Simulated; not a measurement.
# LaTe: relaxing cell and atoms and phonons, part 3 of 4

The task, for LaTe: 4 runs in a chain (relaxing cell and atoms and phonons).

DFT PBEsol, scalar-relativistic, plane waves, PAW. The steps go on from the part before.

**4. Relaxing cell and atoms: 4.4 GPa**

input.yaml reads:

```yaml
crystal:
  lattice:
    - [3.8372151394, 0.0, 0.0]
    - [0.0, 3.8372151394, 0.0]
    - [0.0, 0.0, 3.8372151394]
  atoms:
    - { symbol: La, position: [0.0, 0.0, 0.0] }
    - { symbol: Te, position: [0.5, 0.5, 0.5] }
scf:
  occupations: { method: fermi_dirac, width: 0.1 }
output:
  forces: true
  stress: true
  eigenvalues: true
hamiltonian:
  xc: pbesol
relax:
  f_tol: 0.005
  max_steps: 60
  cell: { stress_tol: 0.01, p_target: 4.4 }
kpoints:
  mp_grid: { grid: [12, 12, 12] }
```

Run with:

```sh
$ dft run input.yaml --threads 4 --pin off --max-ram 8192MiB --backend cpu --events-out ev --progress --plain --runs-dir out
```

Output:

```text
Warning: RAYON_NUM_THREADS=4 ignored (pool sized by the plan → 4); use --threads N
Engine: dft, x86_64-unknown-linux-gnu
Pseudopotentials: kind: paw
Pseudopotential: La, paw, valence charge 11, recommended cutoff 420 eV (normal), La.paw
Pseudopotential: Te, paw, valence charge 16, recommended cutoff 420 eV (normal), Te.paw
Functional definition: PBEsol
  exchange = pbesol_x
  correlation = pbesol_c
Crystal: 2 atoms, lattice volume = 56.500 Å³
Basis set: ecut = 420 eV, 1141 PW (Γ), exchange–correlation on 54×54×54 points (8 copies of the dense FFT grid, shifted against one another)
Bands: 18, of which v1, the nominal top of the filled ones, is band 14 counted from 1 (13 counted from 0)
Symmetry: 48 space group operations
Space group: Pm-3m (ITA 221), of the structure as read, at distance tolerance 3.8e-5 Å
k-points: 84 of 1728
Non-local potential: La, projectors of the file, l = 0: 3, l = 1: 2, l = 2: 2, l = 3: 3
Non-local potential: Te, projectors of the file, l = 0: 2, l = 1: 2, l = 2: 2, l = 3: 2
PAW form: soft (Blöchl's): semilocal exchange-correlation on the pseudo side does not see the compensation charge
PAW frozen core: La, regenerated for the run's functional, and the local potential with it (the file was generated under x = pbe(κ = 0.804, μ = 0.2195149727645171), c = pbe(β = 0.06672455060314922))
PAW frozen core: Te, regenerated for the run's functional, and the local potential with it (the file was generated under x = pbe(κ = 0.804, μ = 0.2195149727645171), c = pbe(β = 0.06672455060314922))
PAW one-centre angular grid: La, 590 points (default); XC on 64 Gauss nodes
PAW one-centre angular grid: Te, 590 points (default); XC on 64 Gauss nodes
Initial density: superposition of atomic densities (neutral atoms: chi_scale 0, normalization atom), corrected by the library's trained network
Initial wavefunctions: pseudopotential atomic-orbital guess
Functional: x = pbesol(κ = 0.804, μ = 0.12345679012345678), c = pbesol(β = 0.046)
SCF iter   1: F=—  HF=-13065.833624 eV  |F-HF|=—  |Δ(HF+E_count)|=         —  Δρ=3.21e-3  dr2=7.24e-3  ethr=1.77e-3  ⟨swp⟩=5.4  Hψ=6641  notcnv=0
preconditioner: auto → Kerker (q_TF=auto, 2.412 Å⁻¹)  [metal: Δε(μ)=0.021 eV  Ē_g=10.983 eV  σ=0.100 eV  W_gap=0.05  n_scr=18 (ndim 8)  ℏωp=19.1 eV  f_vac=0.000  D(μ)=1.83/eV (n_scr^D=18)]
SCF iter   2: F=—  HF=-13065.831523 eV  |F-HF|=—  |Δ(HF+E_count)|=   2.10e-3  Δρ=1.90e-3  dr2=2.37e-3  ethr=2.68e-5  ⟨swp⟩=2.0  Hψ=2908  notcnv=0
SCF iter   3: F=—  HF=-13065.831113 eV  |F-HF|=—  |Δ(HF+E_count)|=   4.09e-4  Δρ=3.85e-4  dr2=6.80e-5  ethr=8.79e-6  ⟨swp⟩=3.0  Hψ=2755  notcnv=0
SCF iter   4: F=—  HF=-13065.831099 eV  |F-HF|=—  |Δ(HF+E_count)|=   1.46e-5  Δρ=1.54e-4  dr2=1.05e-5  ethr=2.52e-7  ⟨swp⟩=2.0  Hψ=2627  notcnv=0
SCF iter   5: F=—  HF=-13065.831098 eV  |F-HF|=—  |Δ(HF+E_count)|=   6.26e-7  Δρ=3.59e-5  dr2=7.81e-7  ethr=3.89e-8  ⟨swp⟩=2.6  Hψ=2400  notcnv=0
SCF iter   6: F=-13065.831098 eV  HF=-13065.831098 eV  |F-HF|=2.33e-9  |Δ(HF+E_count)|=   1.77e-7  Δρ=6.58e-6  dr2=2.42e-8  ethr=3.70e-10  ⟨swp⟩=7.0  Hψ=7426  notcnv=0
SCF 1 converged in 6 iterations: F = -13065.831098 eV  dr2 = 2.42e-8
relax step   1: F+E_penalty+E_count = -13065.83109792 eV  Δ(F+E_penalty+E_count) = +0.000e0 eV  max|allowed force component| = 5.640e-29 eV/Å  Δτ_max = 0.0000 Å  P = +1.961 GPa  Ω = 56.500 Å³  (6 SCF iters, dr2 threshold 1.00e-7 eV, accepted)
Crystal: 2 atoms, lattice volume = 53.286 Å³
Basis set: ecut = 420 eV, 1021 PW (Γ), exchange–correlation on 54×54×54 points (8 copies of the dense FFT grid, shifted against one another)
Initial density: handed on by an earlier stage of this run
Initial wavefunctions: those handed on with the density
iter 1 solved again at ethr=3.65e-5 eV; its pass at ethr=3.10e-3 eV (dr2=9.86e-3 eV) is discarded
SCF iter   1: F=—  HF=-13065.749515 eV  |F-HF|=—  |Δ(HF+E_count)|=         —  Δρ=2.77e-3  dr2=1.02e-2  ethr=3.65e-5  ⟨swp⟩=1.1  Hψ=11249  notcnv=0
preconditioner: auto → Kerker (q_TF=auto, 2.436 Å⁻¹)  [metal: Δε(μ)=0.013 eV  Ē_g=11.077 eV  σ=0.100 eV  W_gap=0.03  n_scr=18 (ndim 8)  ℏωp=19.7 eV  f_vac=0.000  D(μ)=1.71/eV (n_scr^D=18)]
SCF iter   2: F=—  HF=-13065.746997 eV  |F-HF|=—  |Δ(HF+E_count)|=   2.52e-3  Δρ=1.62e-3  dr2=3.19e-3  ethr=3.65e-5  ⟨swp⟩=2.0  Hψ=1892  notcnv=0
SCF iter   3: F=—  HF=-13065.745892 eV  |F-HF|=—  |Δ(HF+E_count)|=   1.10e-3  Δρ=3.11e-4  dr2=8.65e-5  ethr=1.18e-5  ⟨swp⟩=2.0  Hψ=1891  notcnv=0
SCF iter   4: F=—  HF=-13065.745877 eV  |F-HF|=—  |Δ(HF+E_count)|=   1.50e-5  Δρ=9.49e-5  dr2=4.32e-6  ethr=3.20e-7  ⟨swp⟩=2.0  Hψ=2239  notcnv=0
SCF iter   5: F=-13065.745877 eV  HF=-13065.745877 eV  |F-HF|=2.90e-8  |Δ(HF+E_count)|=   1.59e-7  Δρ=1.76e-5  dr2=1.87e-7  ethr=7.41e-10  ⟨swp⟩=5.7  Hψ=8704  notcnv=0
SCF 2 converged in 5 iterations: F = -13065.745877 eV  dr2 = 1.87e-7
relax step   2: F+E_penalty+E_count = -13065.74587713 eV  Δ(F+E_penalty+E_count) = +8.522e-2 eV  max|allowed force component| = 1.808e-31 eV/Å  Δτ_max = 0.0000 Å  P = +6.810 GPa  Ω = 53.286 Å³  energy of the carried Pulay correction = +3.488e-4 eV  (5 SCF iters, dr2 threshold 2.00e-7 eV, accepted)
Crystal: 2 atoms, lattice volume = 54.836 Å³
Basis set: ecut = 420 eV, 1045 PW (Γ), exchange–correlation on 54×54×54 points (8 copies of the dense FFT grid, shifted against one another)
iter 1 solved again at ethr=9.25e-6 eV; its pass at ethr=3.10e-3 eV (dr2=2.50e-3 eV) is discarded
SCF iter   1: F=—  HF=-13065.800032 eV  |F-HF|=—  |Δ(HF+E_count)|=         —  Δρ=1.37e-3  dr2=2.60e-3  ethr=9.25e-6  ⟨swp⟩=1.5  Hψ=11169  notcnv=0
preconditioner: auto → Kerker (q_TF=auto, 2.424 Å⁻¹)  [metal: Δε(μ)=0.022 eV  Ē_g=11.043 eV  σ=0.100 eV  W_gap=0.05  n_scr=18 (ndim 8)  ℏωp=19.4 eV  f_vac=0.000  D(μ)=1.78/eV (n_scr^D=18)]
SCF iter   2: F=—  HF=-13065.799397 eV  |F-HF|=—  |Δ(HF+E_count)|=   6.35e-4  Δρ=8.05e-4  dr2=8.23e-4  ethr=9.25e-6  ⟨swp⟩=2.0  Hψ=1760  notcnv=0
SCF iter   3: F=—  HF=-13065.799117 eV  |F-HF|=—  |Δ(HF+E_count)|=   2.80e-4  Δρ=1.51e-4  dr2=1.93e-5  ethr=3.05e-6  ⟨swp⟩=2.0  Hψ=1893  notcnv=0
SCF iter   4: F=—  HF=-13065.799126 eV  |F-HF|=—  |Δ(HF+E_count)|=   9.31e-6  Δρ=4.63e-5  dr2=1.09e-6  ethr=7.14e-8  ⟨swp⟩=2.2  Hψ=2075  notcnv=0
SCF iter   5: F=-13065.799126 eV  HF=-13065.799126 eV  |F-HF|=9.85e-9  |Δ(HF+E_count)|=   1.22e-8  Δρ=9.42e-6  dr2=5.75e-8  ethr=7.41e-10  ⟨swp⟩=7.2  Hψ=8171  notcnv=0
SCF 3 converged in 5 iterations: F = -13065.799126 eV  dr2 = 5.75e-8
relax step   3: F+E_penalty+E_count = -13065.79912637 eV  Δ(F+E_penalty+E_count) = -5.325e-2 eV  max|allowed force component| = 6.377e-30 eV/Å  Δτ_max = 0.0000 Å  P = +4.291 GPa  Ω = 54.836 Å³  energy of the carried Pulay correction = +1.781e-4 eV  (5 SCF iters, dr2 threshold 2.00e-7 eV, accepted)
Crystal: 2 atoms, lattice volume = 54.767 Å³
iter 1 solved again at ethr=1.25e-8 eV; its pass at ethr=3.10e-3 eV (dr2=3.36e-6 eV) is discarded
SCF iter   1: F=—  HF=-13065.797256 eV  |F-HF|=—  |Δ(HF+E_count)|=         —  Δρ=5.96e-5  dr2=4.73e-6  ethr=1.25e-8  ⟨swp⟩=2.1  Hψ=10970  notcnv=0
preconditioner: auto → Kerker (q_TF=auto, 2.425 Å⁻¹)  [metal: Δε(μ)=0.019 eV  Ē_g=11.027 eV  σ=0.100 eV  W_gap=0.05  n_scr=18 (ndim 8)  ℏωp=19.4 eV  f_vac=0.000  D(μ)=1.77/eV (n_scr^D=18)]
SCF iter   2: F=—  HF=-13065.797267 eV  |F-HF|=—  |Δ(HF+E_count)|=   1.12e-5  Δρ=3.42e-5  dr2=1.45e-6  ethr=1.25e-8  ⟨swp⟩=2.0  Hψ=1787  notcnv=0
SCF iter   3: F=-13065.797267 eV  HF=-13065.797267 eV  |F-HF|=2.02e-8  |Δ(HF+E_count)|=   5.16e-7  Δρ=5.73e-6  dr2=2.88e-8  ethr=1.10e-10  ⟨swp⟩=4.0  Hψ=6350  notcnv=0
SCF 4 converged in 3 iterations: F = -13065.797267 eV  dr2 = 2.88e-8
relax step   4: F+E_penalty+E_count = -13065.79726656 eV  Δ(F+E_penalty+E_count) = +1.860e-3 eV  max|allowed force component| = 6.574e-31 eV/Å  Δτ_max = 0.0000 Å  P = +4.396 GPa  Ω = 54.767 Å³  energy of the carried Pulay correction = +1.855e-4 eV  (3 SCF iters, dr2 threshold 2.96e-8 eV, accepted)
Initial wavefunctions: pseudopotential atomic-orbital guess (no wavefunctions were taken with the density)
iter 1 solved again at ethr=6.66e-8 eV; its pass at ethr=3.10e-3 eV (dr2=1.80e-5 eV) is discarded
SCF iter   1: F=—  HF=-13065.797070 eV  |F-HF|=—  |Δ(HF+E_count)|=         —  Δρ=2.17e-5  dr2=5.65e-8  ethr=6.66e-8  ⟨swp⟩=3.7  Hψ=11881  notcnv=0
preconditioner: auto → Kerker (q_TF=auto, 2.425 Å⁻¹)  [metal: Δε(μ)=0.020 eV  Ē_g=11.028 eV  σ=0.100 eV  W_gap=0.05  n_scr=18 (ndim 8)  ℏωp=19.4 eV  f_vac=0.000  D(μ)=1.77/eV (n_scr^D=18)]
SCF iter   2: F=—  HF=-13065.797084 eV  |F-HF|=—  |Δ(HF+E_count)|=   1.41e-5  Δρ=1.16e-5  dr2=2.92e-8  ethr=2.09e-10  ⟨swp⟩=2.1  Hψ=2671  notcnv=0
SCF iter   3: F=—  HF=-13065.797084 eV  |F-HF|=—  |Δ(HF+E_count)|=  3.58e-10  Δρ=2.53e-6  dr2=2.95e-9  ethr=1.08e-10  ⟨swp⟩=2.9  Hψ=2653  notcnv=0
SCF iter   4: F=—  HF=-13065.797084 eV  |F-HF|=—  |Δ(HF+E_count)|=  7.53e-10  Δρ=3.88e-7  dr2=6.73e-11  ethr=1.09e-11  ⟨swp⟩=2.0  Hψ=1866  notcnv=0
SCF iter   5: F=—  HF=-13065.797084 eV  |F-HF|=—  |Δ(HF+E_count)|=  1.82e-12  Δρ=7.75e-8  dr2=3.39e-12  ethr=2.49e-13 (applied; sched 1.00e-12)  ⟨swp⟩=2.9  Hψ=2706  notcnv=0
SCF iter   6: F=-13065.797084 eV  HF=-13065.797084 eV  |F-HF|=1.82e-12  |Δ(HF+E_count)|=  1.82e-12  Δρ=1.52e-8  dr2=1.52e-13  ethr=1.00e-12  ⟨swp⟩=5.1  Hψ=5770  notcnv=0
SCF 5 converged in 6 iterations: F = -13065.797084 eV  dr2 = 1.52e-13
relax step   5: F+E_penalty+E_count = -13065.79708369 eV  Δ(F+E_penalty+E_count) = +1.829e-4 eV  max|allowed force component| = 1.446e-30 eV/Å  Δτ_max = 0.0000 Å  P = +4.395 GPa  Ω = 54.767 Å³  stress off target by 4.52e-3 GPa  SCF on the basis re-selected at this cell (its energy is not comparable with the rows above)  (6 SCF iters)
basis re-selected at this cell: Δ(F+E_penalty+E_count) = +1.829e-4 eV, ΔP = -0.000 GPa vs the last step (what re-selecting the basis moved, of the pressure what is left beyond the Pulay correction that the steps carried, after the strain that the cell walked since its last selection, with what the two solves' SCF thresholds leave and, on support functions, any second-order correction that the steps lacked; it is no measure of the basis error at this ecutwfc). This SCF's stress stands 4.52e-3 GPa from its target on what of the cell is left free (relax.cell.stress_tol is 1.00e-2 GPa) and its largest allowed force component is 1.45e-30 eV/Å (relax.f_tol is 5.00e-3 eV/Å): within both
SCF converged after 6 iterations
Free energy (F): -13065.797084 eV
Harris-Foulkes:  -13065.797084 eV  (|F-HF|=1.82e-12)
Internal energy: -13065.741391 eV  (E = F + TS)
E sigma→0 (E₀):  -13065.769238 eV
Entropy (-TS):   -0.055692 eV (-27.846 meV/atom)
Fermi energy:    14.046240 eV
--- Per-component energies (eV) ---
  E_band       = -199.099276
  E_kinetic    = 378.870574
  E_local      = -1319.686623  (includes V_loc(G=0)·N_el)
  E_nonlocal   = -210.166112
  E_hartree    = 827.087503
  E_xc         = -264.859184
  E_vxc        = -255.658133  (∫ρ·V_xc dr)
  E_paw        = -9914.390447  (= ΣΔE_a)
  E_vpaw       = -446.633835  (= ΣTr[D̂ρ^β])
  E_aug_tail   = -0.000147  (compensation charges beyond the density's cutoff)
  E_ewald      = -2563.141281
  E_core_change = 0.544325  (= ΣΔE_core)
  E_smearing   = -0.055692  (= −TS)
  E_closure    = 0.000000  (closes the sum)
  Σ components = -13065.797084   (vs F -13065.797084, Δ=0.00e0)
--- Forces (eV/Å), atoms counted from 1 ---
  atom   1  La    -0.00000000     0.00000000    -0.00000000
  atom   2  Te    -0.00000000     0.00000000     0.00000000
  max |Σ_I F_I| component: 4.47e-30 eV/Å
--- Stress (GPa, compression-positive) ---
        4.395482      -0.000000       0.000000
       -0.000000       4.395482       0.000000
        0.000000       0.000000       4.395482
  P = ⅓ Tr σ = 4.3955 GPa (43.955 kbar)
--- Band table (eV; the first three rows and the last of 84) ---
  k-point 0: bands = ["-22.8890", "-22.8890", "-22.8890", "-22.8844", "-22.8844", "-18.8363", "-2.3104", "-2.3104", "-2.3104", "1.4833", "12.5880", "12.5880", "12.7075", "12.7075", "12.7075", "15.7640", "15.7640", "15.7640"]
  k-point 1: bands = ["-22.8891", "-22.8891", "-22.8889", "-22.8843", "-22.8838", "-18.8319", "-2.3979", "-2.3030", "-2.3030", "1.5879", "11.9015", "12.6332", "12.6373", "12.6373", "13.2257", "15.7404", "15.7593", "15.7593"]
  k-point 2: bands = ["-22.8896", "-22.8896", "-22.8889", "-22.8843", "-22.8822", "-18.8197", "-2.6194", "-2.2828", "-2.2828", "1.8654", "10.9617", "12.4477", "12.4477", "12.7651", "13.8638", "15.6669", "15.7510", "15.7510"]
  k-point 83: bands = ["-22.8937", "-22.8937", "-22.8937", "-22.8712", "-22.8712", "-18.6489", "-2.8085", "-2.8085", "-2.8085", "3.3731", "8.6945", "8.6945", "8.6945", "15.8202", "15.8202", "15.8202", "16.1006", "16.1006"]
--- Relaxed structure (4 steps of the walk, 4 accepted, 1 SCFs on fresh bases) ---
  F+E_penalty+E_count = -13065.79708369 eV   max|allowed force component| = 1.446e-30 eV/Å   (the final SCF, on the basis selected at the relaxed cell)
  cell:  # Å, volume = 54.7675 Å³
    - [3.7975851070327296, 3.129636159629258e-34, 1.925929944387236e-34]
    - [-4.01235405080674e-35, 3.7975851070327296, -1.925929944387236e-34]
    - [-6.419766481290787e-35, -1.925929944387236e-34, 3.7975851070327296]
  atoms:
    - { symbol: La, position: [1.6730275077279947e-34, 2.0912843846614332e-35, -1.673027507729489e-35] }
    - { symbol: Te, position: [0.5, 0.5, 0.5] }
```

It took 5.7 s on 4 threads of Intel Xeon 6975P-C (Granite Rapids), shared host; peak memory 0.44 GiB.

Relaxation path:

| step | E - E(step 1) (eV/cell) | largest force component (eV/Å) | pressure (GPa) | volume (Å³) |
| --- | --- | --- | --- | --- |
| 1 | 0.0000 | 0.0000 | 1.96 | 56.50 |
| 2 | 0.0852 | 0.0000 | 6.81 | 53.29 |
| 3 | 0.0320 | 0.0000 | 4.29 | 54.84 |
| 4 | 0.0338 | 0.0000 | 4.40 | 54.77 |
| 5 | 0.0340 | 0.0000 | 4.40 | 54.77 |

Step 1 is the start. Step 5 repeats the geometry before it on a plane-wave basis chosen anew for that cell, so its energy need not be comparable with the rows above.

«Before» is this run's own start.

|  | before | after | change |
| --- | --- | --- | --- |
| a (Å) | 3.837 | 3.798 | -1.0 % |
| b (Å) | 3.837 | 3.798 | -1.0 % |
| c (Å) | 3.837 | 3.798 | -1.0 % |
| volume (Å³/atom) | 28.25 | 27.38 | -3.1 % |
| shortest distance (Å) | 3.323 | 3.289 | -1.0 % |
| space group (0.01 Å) | Pm-3m | Pm-3m | same |

Forces and stress were held to the start's 48 operations: a distortion of lower symmetry was not tested.

(Part 3 of 4 ends here.)
